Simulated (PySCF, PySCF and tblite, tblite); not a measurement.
# C6H14P2: a path driven as rotation about a bond, and NMR exchange, part 2 of 4

PySCF and tblite. Atoms count from 0. The steps go on from the part before.

## (8) Shieldings, start: PBE0/pcSseg-1

What the job is given:

```
{"job": {"kind": "nmr", "xc": "PBE0", "basis": "pcSseg-1", "pop": false}, "charge": 0, "multiplicity": 1}
C      3.127809    -0.213742     0.312323
C      1.972739    -0.621637     0.808766
C      0.792139    -0.980706    -0.019877
P     -0.454491     0.386899    -0.080892
C      0.367933     1.685722    -1.056336
P     -0.196798     1.264853     2.011765
C     -1.781673    -0.181987    -1.021840
C     -2.637982    -1.307749    -0.493345
H      3.294578    -0.146518    -0.751178
H      3.956512     0.054801     0.944446
H      1.837922    -0.692864     1.882054
H      0.284587    -1.863330     0.377259
H      1.062563    -1.169063    -1.062385
H      0.392615     1.374177    -2.098678
H     -0.190654     2.616131    -0.966182
H      1.376363     1.833569    -0.671122
H     -1.383924     1.972902     1.848528
H     -0.875810     0.167904     2.539385
H     -2.371135     0.667714    -1.374923
H     -2.030691    -2.058946     0.010060
H     -3.418785    -0.980551     0.198501
H     -3.134226    -1.788192    -1.337181
```

The log of the run:

```text
coarse grid: 18448 points
cycle   1  E = -918.9323320140  dE =  7.854e-01  |g| = 5.797e-01  |ddm| = 4.168e+00
cycle   2  E = -918.7649964996  dE =  1.673e-01  |g| = 9.194e-01  |ddm| = 2.277e+00
cycle   3  E = -919.0115573587  dE = -2.466e-01  |g| = 2.062e-01  |ddm| = 1.936e+00
cycle   4  E = -919.0249908400  dE = -1.343e-02  |g| = 3.531e-02  |ddm| = 3.711e-01
cycle   5  E = -919.0252460920  dE = -2.553e-04  |g| = 1.475e-02  |ddm| = 5.296e-02
cycle   6  E = -919.0253078328  dE = -6.174e-05  |g| = 4.337e-03  |ddm| = 2.593e-02
cycle   7  E = -919.0253115365  dE = -3.704e-06  |g| = 1.750e-03  |ddm| = 5.198e-03
final grid: 166312 points
cycle   8  E = -919.0746589198  dE = -4.168e-05  |g| = 1.011e-02  |ddm| = 3.844e-02
cycle   9  E = -919.0746334519  dE =  2.547e-05  |g| = 1.384e-02  |ddm| = 2.672e-02
cycle  10  E = -919.0746839973  dE = -5.055e-05  |g| = 2.684e-03  |ddm| = 2.020e-02
cycle  11  E = -919.0746861254  dE = -2.128e-06  |g| = 2.496e-04  |ddm| = 4.372e-03
cycle  12  E = -919.0746861395  dE = -1.411e-08  |g| = 9.904e-05  |ddm| = 4.459e-04
cycle  13  E = -919.0746861419  dE = -2.471e-09  |g| = 3.348e-05  |ddm| = 1.511e-04
cycle  14  E = -919.0746861422  dE = -3.101e-10  |g| = 1.134e-05  |ddm| = 5.851e-05
converged SCF energy = -919.0746861422

GIAO shielding tensors (ppm)
atom      isotropic    diamagn.    paramagn.     s11        s22        s33       span
  0 C       60.114     253.722    -193.608    -53.146     75.580    157.909    211.054
  1 C       45.901     258.796    -212.896    -75.949     50.334    163.317    239.266
  2 C      148.201     255.781    -107.580    115.622    158.999    169.983     54.361
  3 P      337.275     967.958    -630.683    232.074    315.403    464.349    232.275
  4 C      172.536     256.646     -84.110    148.029    173.822    195.759     47.730
  5 P      498.966     968.718    -469.752    384.910    508.000    603.987    219.077
  6 C      138.904     258.306    -119.402    112.426    137.405    166.882     54.456
  7 C      173.000     246.659     -73.659    157.373    175.351    186.275     28.902
  8 H       26.303      31.852      -5.549     21.897     25.601     31.412      9.515
  9 H       26.134      28.440      -2.306     22.852     25.132     30.419      7.567
 10 H       25.850      32.005      -6.155     23.313     24.845     29.391      6.078
 11 H       28.495      33.605      -5.110     24.179     28.640     32.667      8.489
 12 H       29.590      34.562      -4.973     25.939     28.253     34.577      8.638
 13 H       30.495      32.580      -2.085     26.489     27.449     37.547     11.058
 14 H       30.322      32.058      -1.737     26.319     28.086     36.559     10.241
 15 H       30.121      33.285      -3.163     25.393     29.608     35.362      9.969
 16 H       30.099      32.089      -1.990     26.258     27.560     36.478     10.219
 17 H       29.462      32.255      -2.793     25.691     28.185     34.510      8.819
 18 H       30.112      34.158      -4.047     24.370     31.310     34.656     10.286
 19 H       30.391      31.916      -1.526     25.585     30.845     34.742      9.157
 20 H       29.768      29.398       0.370     24.267     27.817     37.218     12.951
 21 H       29.883      28.480       1.403     24.714     27.331     37.603     12.888
```

Run time: 74 s. Hardware: 1 thread of Arm Neoverse N1, shared host; peak memory 1 GiB.

In short: HOMO -4.92 eV, LUMO -0.45 eV; dipole 1.07 D.

## (9) Shieldings, saddle of leg 1: PBE0/pcSseg-1

What the job is given:

```
{"job": {"kind": "nmr", "xc": "PBE0", "basis": "pcSseg-1", "pop": false}, "charge": 0, "multiplicity": 1}
C      3.355874    -0.006681     0.193663
C      2.218187    -0.463022     0.689191
C      1.082966    -0.963168    -0.124446
P     -0.407572     0.178248    -0.136617
C      0.392066     1.674238    -0.894572
P     -0.557974     0.656104     1.982680
C     -1.675216    -0.703816    -0.909993
C     -3.044784    -0.776288    -0.261525
H      3.547036     0.002285    -0.867764
H      4.144499     0.367115     0.824111
H      2.055970    -0.466355     1.762565
H      0.704044    -1.914756     0.261828
H      1.363200    -1.108556    -1.171750
H      0.488651     1.489795    -1.964452
H     -0.250784     2.540291    -0.742498
H      1.373306     1.853965    -0.460146
H     -1.852140     1.143282     1.825784
H     -1.005116    -0.639688     2.236274
H     -1.727931    -0.394269    -1.956223
H     -2.961155    -0.839609     0.824179
H     -3.706654     0.059155    -0.507211
H     -3.536473    -1.688270    -0.603078
```

The log of the run:

```text
coarse grid: 18448 points
cycle   1  E = -918.9117915699  dE =  8.093e-01  |g| = 5.974e-01  |ddm| = 4.186e+00
cycle   2  E = -918.7891968122  dE =  1.226e-01  |g| = 8.638e-01  |ddm| = 2.460e+00
cycle   3  E = -919.0018554902  dE = -2.127e-01  |g| = 1.724e-01  |ddm| = 1.974e+00
cycle   4  E = -919.0102401889  dE = -8.385e-03  |g| = 3.455e-02  |ddm| = 2.926e-01
cycle   5  E = -919.0105133241  dE = -2.731e-04  |g| = 1.280e-02  |ddm| = 5.076e-02
cycle   6  E = -919.0105558568  dE = -4.253e-05  |g| = 4.590e-03  |ddm| = 2.106e-02
cycle   7  E = -919.0105606082  dE = -4.751e-06  |g| = 1.569e-03  |ddm| = 5.257e-03
final grid: 166312 points
cycle   8  E = -919.0600088153  dE = -4.901e-05  |g| = 9.787e-03  |ddm| = 4.603e-02
cycle   9  E = -919.0599969811  dE =  1.183e-05  |g| = 1.190e-02  |ddm| = 2.152e-02
cycle  10  E = -919.0600332266  dE = -3.625e-05  |g| = 1.522e-03  |ddm| = 1.349e-02
cycle  11  E = -919.0600338505  dE = -6.240e-07  |g| = 2.810e-04  |ddm| = 2.431e-03
cycle  12  E = -919.0600338702  dE = -1.967e-08  |g| = 7.360e-05  |ddm| = 3.706e-04
cycle  13  E = -919.0600338717  dE = -1.448e-09  |g| = 1.990e-05  |ddm| = 1.250e-04
cycle  14  E = -919.0600338718  dE = -1.071e-10  |g| = 5.100e-06  |ddm| = 3.390e-05
converged SCF energy = -919.0600338718

GIAO shielding tensors (ppm)
atom      isotropic    diamagn.    paramagn.     s11        s22        s33       span
  0 C       63.105     253.463    -190.358    -48.593     80.397    157.512    206.105
  1 C       42.546     259.220    -216.674    -80.591     47.057    161.172    241.762
  2 C      125.507     256.871    -131.363     87.067    128.739    160.716     73.649
  3 P      331.374     968.442    -637.068    258.155    285.595    450.371    192.217
  4 C      173.271     256.837     -83.566    163.791    168.276    187.746     23.955
  5 P      578.899     968.960    -390.061    492.613    597.571    646.513    153.901
  6 C      170.592     257.732     -87.140    152.977    158.084    200.714     47.737
  7 C      170.914     245.544     -74.630    160.392    166.242    186.108     25.716
  8 H       26.433      31.650      -5.217     22.385     25.586     31.327      8.942
  9 H       26.428      28.472      -2.044     23.289     25.249     30.746      7.457
 10 H       25.567      32.239      -6.672     22.001     23.840     30.861      8.859
 11 H       29.415      34.117      -4.702     27.185     28.767     32.293      5.108
 12 H       29.135      35.363      -6.228     26.297     28.758     32.351      6.054
 13 H       30.697      33.049      -2.352     27.304     28.178     36.609      9.305
 14 H       30.860      32.012      -1.152     26.343     29.006     37.230     10.887
 15 H       29.265      33.347      -4.083     23.161     29.103     35.529     12.368
 16 H       29.592      31.351      -1.759     24.565     26.835     37.376     12.811
 17 H       28.926      31.817      -2.891     24.571     26.718     35.489     10.918
 18 H       31.114      34.418      -3.304     23.767     31.967     37.609     13.841
 19 H       30.442      31.606      -1.165     25.277     31.900     34.147      8.870
 20 H       29.827      29.121       0.706     23.942     27.642     37.897     13.955
 21 H       29.626      28.362       1.264     24.262     27.031     37.587     13.325
```

It took 73 s on 1 thread of Arm Neoverse N1, shared host; peak memory 1 GiB.

In short: HOMO -4.59 eV, LUMO -0.24 eV; dipole 2.24 D.

## (10) Shieldings, end: PBE0/pcSseg-1

What the job is given:

```
{"job": {"kind": "nmr", "xc": "PBE0", "basis": "pcSseg-1", "pop": false}, "charge": 0, "multiplicity": 1}
C      3.248540     0.237534     0.160727
C      2.299599    -0.585845     0.570927
C      1.164722    -1.035402    -0.278346
P     -0.385893    -0.112471     0.108074
C     -0.096612     1.552621    -0.582053
P     -0.083117     0.423342     2.310722
C     -1.614125    -0.887151    -0.820160
C     -2.962381    -0.217810    -0.938900
H      3.273445     0.614686    -0.849519
H      4.045655     0.556314     0.809807
H      2.307920    -0.960905     1.587899
H      0.945792    -2.095778    -0.130038
H      1.354044    -0.859015    -1.340274
H     -0.183955     1.504429    -1.666174
H     -0.831176     2.251318    -0.183308
H      0.898992     1.883651    -0.287168
H     -1.422228     0.799087     2.377878
H     -0.390836    -0.885403     2.674498
H     -1.686518    -1.944218    -0.555771
H     -2.850629     0.859316    -1.056518
H     -3.459491    -0.604985    -1.828951
H     -3.626924    -0.403570    -0.090786
```

The log of the run:

```text
coarse grid: 18448 points
cycle   1  E = -918.9325098057  dE =  7.841e-01  |g| = 5.787e-01  |ddm| = 4.164e+00
cycle   2  E = -918.7654588717  dE =  1.671e-01  |g| = 9.190e-01  |ddm| = 2.255e+00
cycle   3  E = -919.0112239537  dE = -2.458e-01  |g| = 2.065e-01  |ddm| = 1.915e+00
cycle   4  E = -919.0246987499  dE = -1.347e-02  |g| = 3.592e-02  |ddm| = 3.713e-01
cycle   5  E = -919.0249693294  dE = -2.706e-04  |g| = 1.442e-02  |ddm| = 5.691e-02
cycle   6  E = -919.0250285962  dE = -5.927e-05  |g| = 3.954e-03  |ddm| = 2.582e-02
cycle   7  E = -919.0250316230  dE = -3.027e-06  |g| = 1.531e-03  |ddm| = 4.840e-03
final grid: 166312 points
cycle   8  E = -919.0745286251  dE = -4.083e-05  |g| = 9.996e-03  |ddm| = 3.812e-02
cycle   9  E = -919.0745040565  dE =  2.457e-05  |g| = 1.365e-02  |ddm| = 2.632e-02
cycle  10  E = -919.0745529387  dE = -4.888e-05  |g| = 2.664e-03  |ddm| = 1.975e-02
cycle  11  E = -919.0745550445  dE = -2.106e-06  |g| = 2.653e-04  |ddm| = 4.363e-03
cycle  12  E = -919.0745550607  dE = -1.621e-08  |g| = 9.670e-05  |ddm| = 4.596e-04
cycle  13  E = -919.0745550630  dE = -2.324e-09  |g| = 3.753e-05  |ddm| = 1.676e-04
cycle  14  E = -919.0745550634  dE = -3.852e-10  |g| = 1.130e-05  |ddm| = 5.883e-05
converged SCF energy = -919.0745550634

GIAO shielding tensors (ppm)
atom      isotropic    diamagn.    paramagn.     s11        s22        s33       span
  0 C       60.768     253.673    -192.906    -51.547     76.145    157.705    209.252
  1 C       45.806     258.987    -213.180    -75.847     49.282    163.983    239.830
  2 C      146.189     255.284    -109.096    120.158    150.282    168.127     47.969
  3 P      334.935     968.207    -633.272    227.726    309.498    467.580    239.854
  4 C      172.532     257.711     -85.179    142.057    172.903    202.636     60.579
  5 P      496.785     968.951    -472.165    394.122    492.177    604.057    209.935
  6 C      137.265     259.040    -121.775    113.093    134.931    163.772     50.679
  7 C      171.888     246.493     -74.604    156.942    172.431    186.292     29.350
  8 H       26.282      31.777      -5.495     21.974     25.566     31.306      9.332
  9 H       26.162      28.288      -2.126     22.977     25.123     30.386      7.409
 10 H       25.723      31.944      -6.221     23.226     24.716     29.228      6.002
 11 H       29.032      33.369      -4.336     24.989     28.566     33.541      8.552
 12 H       29.190      34.265      -5.076     25.751     28.178     33.640      7.888
 13 H       30.754      33.087      -2.334     26.497     27.559     38.206     11.708
 14 H       30.092      32.844      -2.752     26.579     28.150     35.547      8.969
 15 H       30.054      33.740      -3.686     25.657     29.671     34.834      9.176
 16 H       29.484      32.165      -2.681     25.522     28.281     34.651      9.129
 17 H       30.167      32.494      -2.327     26.370     27.740     36.389     10.019
 18 H       30.221      34.840      -4.619     24.866     31.385     34.412      9.546
 19 H       30.452      31.378      -0.926     25.500     31.021     34.835      9.335
 20 H       29.857      28.338       1.518     24.784     27.231     37.555     12.771
 21 H       29.766      29.267       0.499     24.206     27.925     37.167     12.962
```

It took 75 s on 1 thread of Arm Neoverse N1, shared host; peak memory 1 GiB.

In short: HOMO -4.92 eV, LUMO -0.40 eV; dipole 1.04 D.

## (11) Single-point energy, minimum 1: PBE0/pcSseg-1

What the job is given:

```
{"job": {"kind": "sp", "xc": "PBE0", "basis": "pcSseg-1", "pop": false}, "charge": 0, "multiplicity": 1}
C      3.291922     0.106273     0.326829
C      2.222389    -0.623385     0.589468
C      1.178560    -0.976406    -0.411107
P     -0.357614     0.016070    -0.139883
C      0.228550     1.682387    -0.826583
P     -0.359901     0.567246     1.964118
C     -1.660738    -1.056899    -0.496661
C     -3.080328    -0.566117    -0.301259
H      3.494331     0.479241    -0.664651
H      4.013447     0.352819     1.086430
H      2.047109    -0.993591     1.593630
H      0.874409    -2.021925    -0.317888
H      1.528932    -0.788043    -1.429219
H      0.404932     1.591637    -1.897780
H     -0.556196     2.420857    -0.661857
H      1.139295     2.005887    -0.325093
H     -1.531764     1.300833     1.804536
H     -1.055006    -0.587232     2.303806
H     -1.498215    -1.487752    -1.488571
H     -3.173808    -0.025509     0.642275
H     -3.449515     0.081253    -1.100963
H     -3.738487    -1.434258    -0.253609
```

The log of the run:

```text
coarse grid: 18448 points
cycle   1  E = -918.9225161575  dE =  8.030e-01  |g| = 5.758e-01  |ddm| = 4.185e+00
cycle   2  E = -918.8408704065  dE =  8.165e-02  |g| = 7.766e-01  |ddm| = 2.059e+00
cycle   3  E = -919.0068498322  dE = -1.660e-01  |g| = 1.561e-01  |ddm| = 1.526e+00
cycle   4  E = -919.0135126598  dE = -6.663e-03  |g| = 3.185e-02  |ddm| = 2.541e-01
cycle   5  E = -919.0137648880  dE = -2.522e-04  |g| = 8.243e-03  |ddm| = 4.597e-02
cycle   6  E = -919.0137825728  dE = -1.768e-05  |g| = 2.764e-03  |ddm| = 1.515e-02
cycle   7  E = -919.0137842123  dE = -1.640e-06  |g| = 8.876e-04  |ddm| = 3.049e-03
final grid: 166312 points
cycle   8  E = -919.0641459862  dE = -4.270e-05  |g| = 9.771e-03  |ddm| = 3.693e-02
cycle   9  E = -919.0641354614  dE =  1.052e-05  |g| = 1.169e-02  |ddm| = 2.201e-02
cycle  10  E = -919.0641705009  dE = -3.504e-05  |g| = 1.418e-03  |ddm| = 1.379e-02
cycle  11  E = -919.0641710412  dE = -5.403e-07  |g| = 2.791e-04  |ddm| = 2.354e-03
cycle  12  E = -919.0641710616  dE = -2.039e-08  |g| = 7.159e-05  |ddm| = 4.678e-04
cycle  13  E = -919.0641710629  dE = -1.336e-09  |g| = 1.894e-05  |ddm| = 1.152e-04
cycle  14  E = -919.0641710630  dE = -9.391e-11  |g| = 3.849e-06  |ddm| = 3.002e-05
converged SCF energy = -919.0641710630
```

Wall time 38 s (1 thread of Arm Neoverse N1, shared host); peak memory 0.78 GiB.

Key values: HOMO -4.91 eV, LUMO -0.13 eV; dipole 2.02 D.

**Single-point energy, saddle of leg 2: PBE0/pcSseg-1**

What the job is given:

```
{"job": {"kind": "sp", "xc": "PBE0", "basis": "pcSseg-1", "pop": false}, "charge": 0, "multiplicity": 1}
C      3.302923     0.169251     0.166943
C      2.289915    -0.569382     0.582297
C      1.192895    -1.052336    -0.302682
P     -0.340332    -0.082894    -0.016105
C      0.064561     1.601855    -0.693952
P     -0.285256     0.519647     2.152074
C     -1.690506    -0.947836    -0.542109
C     -3.050219    -0.312045    -0.622072
H      3.411638     0.450487    -0.868473
H      4.068821     0.515067     0.839226
H      2.205294    -0.843684     1.627360
H      0.939553    -2.095563    -0.096615
H      1.454100    -0.943344    -1.358477
H      0.276841     1.529322    -1.759980
H     -0.807702     2.240205    -0.550650
H      0.912543     2.030688    -0.159945
H     -1.629846     0.862689     2.065664
H     -0.598340    -0.781898     2.530165
H     -1.492557    -1.856189    -1.085746
H     -3.080543     0.591317    -0.011167
H     -3.324893    -0.031449    -1.643095
H     -3.818890    -0.993907    -0.252663
```

The log of the run:

```text
coarse grid: 18448 points
cycle   1  E = -918.9282072463  dE =  8.242e-01  |g| = 5.882e-01  |ddm| = 4.213e+00
cycle   2  E = -918.8169058842  dE =  1.113e-01  |g| = 8.388e-01  |ddm| = 2.212e+00
cycle   3  E = -919.0140292077  dE = -1.971e-01  |g| = 1.624e-01  |ddm| = 1.742e+00
cycle   4  E = -919.0216910984  dE = -7.662e-03  |g| = 3.269e-02  |ddm| = 2.818e-01
cycle   5  E = -919.0219177269  dE = -2.266e-04  |g| = 1.257e-02  |ddm| = 4.508e-02
cycle   6  E = -919.0219596648  dE = -4.194e-05  |g| = 4.184e-03  |ddm| = 2.309e-02
cycle   7  E = -919.0219632412  dE = -3.576e-06  |g| = 1.573e-03  |ddm| = 4.799e-03
final grid: 166312 points
cycle   8  E = -919.0716363513  dE = -4.127e-05  |g| = 1.013e-02  |ddm| = 3.691e-02
cycle   9  E = -919.0716189937  dE =  1.736e-05  |g| = 1.297e-02  |ddm| = 2.582e-02
cycle  10  E = -919.0716623062  dE = -4.331e-05  |g| = 1.812e-03  |ddm| = 1.708e-02
cycle  11  E = -919.0716632073  dE = -9.012e-07  |g| = 2.300e-04  |ddm| = 2.633e-03
cycle  12  E = -919.0716632197  dE = -1.237e-08  |g| = 8.542e-05  |ddm| = 4.314e-04
cycle  13  E = -919.0716632217  dE = -1.992e-09  |g| = 2.443e-05  |ddm| = 1.474e-04
cycle  14  E = -919.0716632218  dE = -1.396e-10  |g| = 9.135e-06  |ddm| = 3.940e-05
converged SCF energy = -919.0716632218
```

Wall time 38 s (1 thread of Arm Neoverse N1, shared host); peak memory 0.77 GiB.

Key values: HOMO -4.55 eV, LUMO -0.25 eV; dipole 1.94 D.

(Continued in part 3 of 4.)
